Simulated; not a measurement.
# Mg started in the widest void in zincblende CdS, 65 atoms, charge +2

Wanted: path and barrier of the jump (PBEsol and HSE06).

All numbers are computed with an electronic-structure code (PAW, plane waves).

### 1 Starting point

65 atoms (32 Cd, 32 S, 1 Mg); a = 11.649 Å, b = 11.649 Å, c = 11.649 Å, α = 90.00°, β = 90.00°, γ = 90.00°. All atoms were shaken off their sites by about 0.02 Å along each axis. Defect site 1: (0.375, 0.375, 0.375).

The runs, in order: (2) PBEsol relaxation at the single k point (¼, ¼, ¼), on 1 × NVIDIA GB200 with 8 threads of Arm Neoverse-V2; (3) HSE06 single point at the single k point (¼, ¼, ¼), on 1 × NVIDIA GB200 with 8 threads of Arm Neoverse-V2; (4) PBEsol band at the single k point (¼, ¼, ¼), on 1 × NVIDIA GB200 with 8 threads of Arm Neoverse-V2; (5) HSE06 single point at the single k point (¼, ¼, ¼), on 1 × NVIDIA GB200 with 8 threads of Arm Neoverse-V2.

### 2 Relaxing the atoms with PBEsol

Input file in.yaml:

```yaml
crystal:
  lattice:
    - [11.648985, 0.000000, 0.000000]
    - [0.000000, 11.648985, 0.000000]
    - [0.000000, 0.000000, 11.648985]
  atoms:
    - { symbol: Cd, position: [0.000260, 0.998032, 0.999501] }
    - { symbol: Cd, position: [0.001790, 0.999469, 0.498248] }
    - { symbol: Cd, position: [0.000179, 0.503568, 0.997988] }
    - { symbol: Cd, position: [0.000792, 0.501850, 0.500306] }
    - { symbol: Cd, position: [0.501907, 0.999289, 0.999519] }
    - { symbol: Cd, position: [0.498359, 0.000876, 0.502343] }
    - { symbol: Cd, position: [0.496939, 0.499087, 0.000764] }
    - { symbol: Cd, position: [0.500614, 0.501252, 0.501942] }
    - { symbol: Cd, position: [0.248671, 0.250187, 0.000959] }
    - { symbol: Cd, position: [0.248453, 0.247138, 0.501389] }
    - { symbol: Cd, position: [0.250969, 0.750635, 0.996702] }
    - { symbol: Cd, position: [0.250129, 0.750742, 0.497036] }
    - { symbol: Cd, position: [0.750937, 0.250133, 0.000569] }
    - { symbol: Cd, position: [0.746738, 0.250481, 0.501649] }
    - { symbol: Cd, position: [0.750905, 0.752490, 0.997961] }
    - { symbol: Cd, position: [0.747627, 0.750648, 0.500834] }
    - { symbol: Cd, position: [0.250889, 0.999637, 0.250380] }
    - { symbol: Cd, position: [0.249349, 0.997674, 0.749003] }
    - { symbol: Cd, position: [0.249241, 0.501016, 0.252891] }
    - { symbol: Cd, position: [0.247726, 0.500060, 0.754213] }
    - { symbol: Cd, position: [0.749391, 0.000411, 0.248624] }
    - { symbol: Cd, position: [0.751591, 0.996627, 0.749004] }
    - { symbol: Cd, position: [0.750070, 0.500460, 0.248932] }
    - { symbol: Cd, position: [0.750497, 0.498784, 0.750210] }
    - { symbol: Cd, position: [0.997360, 0.248401, 0.252487] }
    - { symbol: Cd, position: [0.996763, 0.247901, 0.751309] }
    - { symbol: Cd, position: [0.000054, 0.749142, 0.249331] }
    - { symbol: Cd, position: [0.000639, 0.749960, 0.746418] }
    - { symbol: Cd, position: [0.499334, 0.251930, 0.250487] }
    - { symbol: Cd, position: [0.500556, 0.250423, 0.747910] }
    - { symbol: Cd, position: [0.499288, 0.749885, 0.248278] }
    - { symbol: Cd, position: [0.499453, 0.751352, 0.748857] }
    - { symbol: S, position: [0.127682, 0.125901, 0.121892] }
    - { symbol: S, position: [0.122814, 0.124969, 0.622841] }
    - { symbol: S, position: [0.123789, 0.627286, 0.123727] }
    - { symbol: S, position: [0.125322, 0.621055, 0.624818] }
    - { symbol: S, position: [0.625475, 0.123097, 0.123711] }
    - { symbol: S, position: [0.627022, 0.125815, 0.624839] }
    - { symbol: S, position: [0.625115, 0.623992, 0.125631] }
    - { symbol: S, position: [0.625757, 0.624054, 0.621971] }
    - { symbol: S, position: [0.374557, 0.373377, 0.127121] }
    - { symbol: S, position: [0.373823, 0.374022, 0.625563] }
    - { symbol: S, position: [0.374055, 0.874207, 0.125627] }
    - { symbol: S, position: [0.377743, 0.876892, 0.623831] }
    - { symbol: S, position: [0.872844, 0.376679, 0.119120] }
    - { symbol: S, position: [0.873975, 0.373808, 0.625249] }
    - { symbol: S, position: [0.875202, 0.873461, 0.123686] }
    - { symbol: S, position: [0.875994, 0.873038, 0.625795] }
    - { symbol: S, position: [0.371525, 0.123860, 0.372905] }
    - { symbol: S, position: [0.376200, 0.125292, 0.875859] }
    - { symbol: S, position: [0.376508, 0.626723, 0.376397] }
    - { symbol: S, position: [0.377077, 0.626928, 0.874281] }
    - { symbol: S, position: [0.876305, 0.125934, 0.375145] }
    - { symbol: S, position: [0.878061, 0.123519, 0.877784] }
    - { symbol: S, position: [0.874359, 0.623916, 0.379221] }
    - { symbol: S, position: [0.875772, 0.626475, 0.874684] }
    - { symbol: S, position: [0.125158, 0.374750, 0.374494] }
    - { symbol: S, position: [0.127113, 0.371023, 0.874914] }
    - { symbol: S, position: [0.125427, 0.875144, 0.374460] }
    - { symbol: S, position: [0.125249, 0.874300, 0.876856] }
    - { symbol: S, position: [0.627747, 0.375374, 0.376311] }
    - { symbol: S, position: [0.623539, 0.373205, 0.876373] }
    - { symbol: S, position: [0.625774, 0.878157, 0.376272] }
    - { symbol: S, position: [0.624868, 0.876908, 0.870831] }
    - { symbol: Mg, position: [0.377120, 0.374345, 0.372975] }
  symmetry: { detect: false }
kpoints:
  mp_grid: { grid: [1, 1, 1], shift: [0.25, 0.25, 0.25] }
hamiltonian:
  xc: pbesol
total_charge: 2
scf:
  occupations: { method: fermi_dirac, width: 0.01 }
relax:
  f_tol: 0.03
  max_steps: 80
  escape_saddle: false
  adjacent_minimum: "off"
output:
  forces: true
  eigenvalues: true
  populations: true
  charged_corrections: { epsilon: 8.9 }
```

On the command line:

```
dft run in.yaml --threads 8 --pin off --max-ram 118750MiB --runs-dir r --events-out ev --progress --plain --backend cuda --devices 0, --max-vram 170GiB
```

The log of this run was not kept. Its report gave:

| item | value |
| --- | --- |
| plane waves | 31031 |
| k points | 1 |
| bands | 504 |
| electrons | 840 |
| SCF iterations of the last step | 3 |
| free energy (eV) | -292175.5495 |
| E at zero smearing (eV) | -292175.5495 |
| Fermi energy (eV) | 7.824 |
| largest force (eV/Å) | 0.025 on atom 20 |
| monopole term (eV) | 0.788 |

It took 4.2 s on 1 × NVIDIA GB200 with 8 threads of Arm Neoverse-V2, shared host; peak host memory 2 GiB.

Recorded steps of the relaxation:

| accepted step | energy change (eV) | largest force component (eV/Å) | SCF cycles |
| --- | --- | --- | --- |
| 1 | 0.000 | 1.759 | 6 |
| 2 | -1.640 | 0.535 | 5 |
| 3 | -2.066 | 0.125 | 6 |
| 4 | -2.079 | 0.022 | 5 |
| 5 | -2.079 | 0.022 | 3 |

Largest shifts, less the median shift:

| atom | shift (Å) | dx | dy | dz |
| --- | --- | --- | --- | --- |
| Cd29 | 0.399 | 0.230 | -0.238 | -0.223 |
| Cd19 | 0.373 | -0.210 | 0.204 | -0.231 |
| Cd8 | 0.337 | 0.196 | 0.195 | 0.194 |
| Cd10 | 0.323 | -0.188 | -0.171 | 0.199 |
| S40 | 0.252 | 0.126 | 0.140 | 0.168 |
| S34 | 0.228 | -0.107 | -0.135 | 0.150 |
| S37 | 0.215 | 0.128 | -0.120 | -0.125 |
| S61 | 0.197 | -0.196 | -0.008 | -0.021 |

Neighbours of the placed atom Mg65, before and after:

| atom | before (Å) | after (Å) | own shift (Å) |
| --- | --- | --- | --- |
| S41 | 2.864 | 2.733 | 0.138 |
| S61 | 2.920 | 2.741 | 0.198 |
| S49 | 2.919 | 2.744 | 0.181 |
| S51 | 2.940 | 2.759 | 0.183 |
| S57 | 2.935 | 2.765 | 0.153 |
| S42 | 2.943 | 2.770 | 0.166 |
| Cd29 | 2.469 | 2.882 | 0.400 |
| Cd19 | 2.521 | 2.887 | 0.374 |

Spacing of the frontier levels at the single k point (¼, ¼, ¼): 1.93 eV (6.857 to 8.785 eV).

### 3 HSE06 on the final geometry

Input file in.yaml:

```yaml
crystal:
  lattice:
    - [11.648985, 0.000000, 0.000000]
    - [0.000000, 11.648985, 0.000000]
    - [0.000000, 0.000000, 11.648985]
  atoms:
    - { symbol: Cd, position: [0.000720, 0.999921, 0.000317] }
    - { symbol: Cd, position: [0.996459, 0.996106, 0.495884] }
    - { symbol: Cd, position: [0.996272, 0.496568, 0.995749] }
    - { symbol: Cd, position: [0.002759, 0.499803, 0.500104] }
    - { symbol: Cd, position: [0.496508, 0.995964, 0.995586] }
    - { symbol: Cd, position: [0.500001, 0.002915, 0.500169] }
    - { symbol: Cd, position: [0.499842, 0.499764, 0.003306] }
    - { symbol: Cd, position: [0.517383, 0.518002, 0.518384] }
    - { symbol: Cd, position: [0.250367, 0.250249, 0.003207] }
    - { symbol: Cd, position: [0.232267, 0.232473, 0.518256] }
    - { symbol: Cd, position: [0.253898, 0.754050, 0.995951] }
    - { symbol: Cd, position: [0.250499, 0.747235, 0.499422] }
    - { symbol: Cd, position: [0.754154, 0.253408, 0.995862] }
    - { symbol: Cd, position: [0.746742, 0.250454, 0.499548] }
    - { symbol: Cd, position: [0.749854, 0.749906, 0.999811] }
    - { symbol: Cd, position: [0.753676, 0.754022, 0.496241] }
    - { symbol: Cd, position: [0.250851, 0.003258, 0.250473] }
    - { symbol: Cd, position: [0.253403, 0.996306, 0.753926] }
    - { symbol: Cd, position: [0.231209, 0.518546, 0.232867] }
    - { symbol: Cd, position: [0.250123, 0.499761, 0.747769] }
    - { symbol: Cd, position: [0.754307, 0.996002, 0.253440] }
    - { symbol: Cd, position: [0.750482, 0.000072, 0.749759] }
    - { symbol: Cd, position: [0.747443, 0.499897, 0.250148] }
    - { symbol: Cd, position: [0.753953, 0.496258, 0.754305] }
    - { symbol: Cd, position: [0.002746, 0.250388, 0.250221] }
    - { symbol: Cd, position: [0.995963, 0.253144, 0.753518] }
    - { symbol: Cd, position: [0.996035, 0.753690, 0.253198] }
    - { symbol: Cd, position: [0.000457, 0.749822, 0.749132] }
    - { symbol: Cd, position: [0.519066, 0.231547, 0.231163] }
    - { symbol: Cd, position: [0.499764, 0.250330, 0.747027] }
    - { symbol: Cd, position: [0.500056, 0.747299, 0.250044] }
    - { symbol: Cd, position: [0.496636, 0.753730, 0.753511] }
    - { symbol: S, position: [0.125203, 0.125082, 0.125418] }
    - { symbol: S, position: [0.113617, 0.113376, 0.635494] }
    - { symbol: S, position: [0.113656, 0.635809, 0.113076] }
    - { symbol: S, position: [0.125695, 0.624407, 0.624247] }
    - { symbol: S, position: [0.636407, 0.112847, 0.112812] }
    - { symbol: S, position: [0.624695, 0.125174, 0.624614] }
    - { symbol: S, position: [0.624693, 0.624564, 0.125107] }
    - { symbol: S, position: [0.636538, 0.636071, 0.636190] }
    - { symbol: S, position: [0.374780, 0.374726, 0.138911] }
    - { symbol: S, position: [0.374729, 0.374833, 0.611322] }
    - { symbol: S, position: [0.374966, 0.874934, 0.127954] }
    - { symbol: S, position: [0.374691, 0.874783, 0.621527] }
    - { symbol: S, position: [0.874881, 0.374800, 0.127930] }
    - { symbol: S, position: [0.874641, 0.374683, 0.621489] }
    - { symbol: S, position: [0.874793, 0.874646, 0.124106] }
    - { symbol: S, position: [0.875033, 0.874855, 0.624868] }
    - { symbol: S, position: [0.375385, 0.138793, 0.374732] }
    - { symbol: S, position: [0.374732, 0.128227, 0.874758] }
    - { symbol: S, position: [0.374884, 0.611209, 0.374490] }
    - { symbol: S, position: [0.375056, 0.621405, 0.874852] }
    - { symbol: S, position: [0.874662, 0.128198, 0.374720] }
    - { symbol: S, position: [0.875105, 0.124002, 0.874814] }
    - { symbol: S, position: [0.874945, 0.621486, 0.374757] }
    - { symbol: S, position: [0.875024, 0.625513, 0.874492] }
    - { symbol: S, position: [0.138291, 0.374772, 0.374816] }
    - { symbol: S, position: [0.127979, 0.374397, 0.874705] }
    - { symbol: S, position: [0.128209, 0.874652, 0.374278] }
    - { symbol: S, position: [0.124363, 0.874532, 0.874492] }
    - { symbol: S, position: [0.610923, 0.374670, 0.374331] }
    - { symbol: S, position: [0.621372, 0.374704, 0.874980] }
    - { symbol: S, position: [0.621454, 0.874948, 0.374675] }
    - { symbol: S, position: [0.625497, 0.874716, 0.874453] }
    - { symbol: Mg, position: [0.375649, 0.374343, 0.373521] }
  symmetry: { detect: false }
kpoints:
  mp_grid: { grid: [1, 1, 1], shift: [0.25, 0.25, 0.25] }
hamiltonian:
  xc: hse06
total_charge: 2
scf:
  occupations: { method: fermi_dirac, width: 0.01 }
output:
  forces: true
  eigenvalues: true
  populations: true
  charged_corrections: { epsilon: 8.9 }
  eigenstates: { kpoints: [[0.25, 0.25, 0.25]], e_range: [-6.0, 6.0], localisation: true }
```

On the command line:

```
dft run in.yaml --threads 8 --pin off --max-ram 118750MiB --runs-dir r --events-out ev --progress --plain --backend cuda --devices 0, --max-vram 170GiB
```

Only the run's report was kept, not its log:

| item | value |
| --- | --- |
| plane waves | 31031 |
| k points | 1 |
| bands | 504 |
| electrons | 840 |
| SCF iterations | 18 |
| outer exchange loops | 2 |
| free energy (eV) | -295130.2620 |
| E at zero smearing (eV) | -295130.2620 |
| Fermi energy (eV) | 7.824 |
| largest force (eV/Å) | 0.132 on atom 51 |
| monopole term (eV) | 0.788 |

It took 33 s on 1 × NVIDIA GB200 with 8 threads of Arm Neoverse-V2, shared host; peak host memory 5 GiB.

Top filled level 6.312 eV, lowest empty level 9.330 eV: 3.02 eV apart at the single k point (¼, ¼, ¼).

Frontier states and how far they spread:

| level (eV) | spin | filling | atoms sharing it | main element | its share | largest atom |
| --- | --- | --- | --- | --- | --- | --- |
| -0.44 | both | 2.00 | 34.9 | S | 0.79 | – |
| -0.44 | both | 2.00 | 34.6 | S | 0.79 | – |
| -0.34 | both | 2.00 | 31.6 | S | 0.80 | – |
| -0.34 | both | 2.00 | 31.6 | S | 0.80 | – |
| -0.28 | both | 2.00 | 37.9 | S | 0.81 | – |
| 0.00 | both | 2.00 | 42.2 | S | 0.82 | – |
| 0.00 | both | 2.00 | 42.2 | S | 0.82 | – |
| 3.02 | both | 0.00 | 62.3 | Cd | 0.52 | – |

On these atoms HSE06 leaves forces up to 0.13 eV/Å (on S51), as they were relaxed at another level of theory (and may have been on other k points).

### 4 Nudged elastic band for the jump

Edit in.yaml of step 3 so:

```diff
@@ -75,3 +75,3 @@
 hamiltonian:
-  xc: hse06
+  xc: pbesol
 total_charge: 2
@@ -79,7 +79,72 @@
   occupations: { method: fermi_dirac, width: 0.01 }
-output:
-  forces: true
-  eigenvalues: true
-  populations: true
-  charged_corrections: { epsilon: 8.9 }
-  eigenstates: { kpoints: [[0.25, 0.25, 0.25]], e_range: [-6.0, 6.0], localisation: true }
+neb:
+  images: 5
+  f_tol: 0.06
+  max_iterations: 90
+  relax_end_points: true
+  final_atoms:
+    - { symbol: Cd, position: [0.000720, 0.999921, 0.000317] }
+    - { symbol: Cd, position: [0.996459, 0.996106, 0.495884] }
+    - { symbol: Cd, position: [0.996272, 0.496568, 0.995749] }
+    - { symbol: Cd, position: [0.002759, 0.499803, 0.500104] }
+    - { symbol: Cd, position: [0.496508, 0.995964, 0.995586] }
+    - { symbol: Cd, position: [0.500001, 0.002915, 0.500169] }
+    - { symbol: Cd, position: [0.499842, 0.499764, 0.003306] }
+    - { symbol: Cd, position: [0.517383, 0.518002, 0.518384] }
+    - { symbol: Cd, position: [0.250367, 0.250249, 0.003207] }
+    - { symbol: Cd, position: [0.232267, 0.232473, 0.518256] }
+    - { symbol: Cd, position: [0.253898, 0.754050, 0.995951] }
+    - { symbol: Cd, position: [0.250499, 0.747235, 0.499422] }
+    - { symbol: Cd, position: [0.754154, 0.253408, 0.995862] }
+    - { symbol: Cd, position: [0.746742, 0.250454, 0.499548] }
+    - { symbol: Cd, position: [0.749854, 0.749906, 0.999811] }
+    - { symbol: Cd, position: [0.753676, 0.754022, 0.496241] }
+    - { symbol: Cd, position: [0.250851, 0.003258, 0.250473] }
+    - { symbol: Cd, position: [0.253403, 0.996306, 0.753926] }
+    - { symbol: Cd, position: [0.231209, 0.518546, 0.232867] }
+    - { symbol: Cd, position: [0.250123, 0.499761, 0.747769] }
+    - { symbol: Cd, position: [0.754307, 0.996002, 0.253440] }
+    - { symbol: Cd, position: [0.750482, 0.000072, 0.749759] }
+    - { symbol: Cd, position: [0.747443, 0.499897, 0.250148] }
+    - { symbol: Cd, position: [0.753953, 0.496258, 0.754305] }
+    - { symbol: Cd, position: [0.002746, 0.250388, 0.250221] }
+    - { symbol: Cd, position: [0.995963, 0.253144, 0.753518] }
+    - { symbol: Cd, position: [0.996035, 0.753690, 0.253198] }
+    - { symbol: Cd, position: [0.000457, 0.749822, 0.749132] }
+    - { symbol: Cd, position: [0.519066, 0.231547, 0.231163] }
+    - { symbol: Cd, position: [0.499764, 0.250330, 0.747027] }
+    - { symbol: Cd, position: [0.500056, 0.747299, 0.250044] }
+    - { symbol: Cd, position: [0.496636, 0.753730, 0.753511] }
+    - { symbol: S, position: [0.125203, 0.125082, 0.125418] }
+    - { symbol: S, position: [0.113617, 0.113376, 0.635494] }
+    - { symbol: S, position: [0.113656, 0.635809, 0.113076] }
+    - { symbol: S, position: [0.125695, 0.624407, 0.624247] }
+    - { symbol: S, position: [0.636407, 0.112847, 0.112812] }
+    - { symbol: S, position: [0.624695, 0.125174, 0.624614] }
+    - { symbol: S, position: [0.624693, 0.624564, 0.125107] }
+    - { symbol: S, position: [0.636538, 0.636071, 0.636190] }
+    - { symbol: S, position: [0.374780, 0.374726, 0.138911] }
+    - { symbol: S, position: [0.374729, 0.374833, 0.611322] }
+    - { symbol: S, position: [0.374966, 0.874934, 0.127954] }
+    - { symbol: S, position: [0.374691, 0.874783, 0.621527] }
+    - { symbol: S, position: [0.874881, 0.374800, 0.127930] }
+    - { symbol: S, position: [0.874641, 0.374683, 0.621489] }
+    - { symbol: S, position: [0.874793, 0.874646, 0.124106] }
+    - { symbol: S, position: [0.875033, 0.874855, 0.624868] }
+    - { symbol: S, position: [0.375385, 0.138793, 0.374732] }
+    - { symbol: S, position: [0.374732, 0.128227, 0.874758] }
+    - { symbol: S, position: [0.374884, 0.611209, 0.374490] }
+    - { symbol: S, position: [0.375056, 0.621405, 0.874852] }
+    - { symbol: S, position: [0.874662, 0.128198, 0.374720] }
+    - { symbol: S, position: [0.875105, 0.124002, 0.874814] }
+    - { symbol: S, position: [0.874945, 0.621486, 0.374757] }
+    - { symbol: S, position: [0.875024, 0.625513, 0.874492] }
+    - { symbol: S, position: [0.138291, 0.374772, 0.374816] }
+    - { symbol: S, position: [0.127979, 0.374397, 0.874705] }
+    - { symbol: S, position: [0.128209, 0.874652, 0.374278] }
+    - { symbol: S, position: [0.124363, 0.874532, 0.874492] }
+    - { symbol: S, position: [0.610923, 0.374670, 0.374331] }
+    - { symbol: S, position: [0.621372, 0.374704, 0.874980] }
+    - { symbol: S, position: [0.621454, 0.874948, 0.374675] }
+    - { symbol: S, position: [0.625497, 0.874716, 0.874453] }
+    - { symbol: Mg, position: [0.500649, 0.499343, 0.248521] }
```

On the command line:

```
dft run in.yaml --threads 8 --pin off --max-ram 118750MiB --runs-dir r --events-out ev --progress --plain --backend cuda --devices 0, --max-vram 170GiB
```

From the report of the run (the log itself wasn't saved):

| item | value |
| --- | --- |
| plane waves | 31031 |
| k points | 1 |
| bands | 504 |
| electrons | 840 |
| SCF iterations of the last step | 7 |
| free energy (eV) | -292175.2333 |
| E at zero smearing (eV) | -292175.2333 |
| Fermi energy (eV) | 7.825 |
| largest force (eV/Å) | 0.023 on atom 7 |

It took 26 s on 1 × NVIDIA GB200 with 8 threads of Arm Neoverse-V2, shared host; peak host memory 3.1 GiB.

The converged band, image by image:

| image | path (Å) | energy (eV) | Mg65: x | y | z (Å) |
| --- | --- | --- | --- | --- | --- |
| 0 | 0.00 | 0.000 | 4.374 | 4.363 | 4.357 |
| 1 | 0.48 | 0.068 | 4.546 | 4.542 | 4.191 |
| 2 | 0.96 | 0.230 | 4.776 | 4.773 | 3.962 |
| 3 | 1.43 | 0.317 | 5.029 | 5.027 | 3.708 |
| 4 | 2.01 | 0.121 | 5.345 | 5.343 | 3.391 |
| 5 | 2.59 | -0.349 | 5.647 | 5.645 | 3.090 |
| 6 | 3.17 | -0.505 | 5.825 | 5.825 | 2.913 |

At the highest image the nearest atoms to Mg65 are S61 at 2.39 Å, S51 at 2.39 Å, S41 at 2.39 Å, Cd29 at 2.84 Å, Cd19 at 2.84 Å.

The barrier read from these images is 0.32 eV, at the single k point (¼, ¼, ¼) in a cell of 65 atoms.

(Continued in part 2 of 2.)
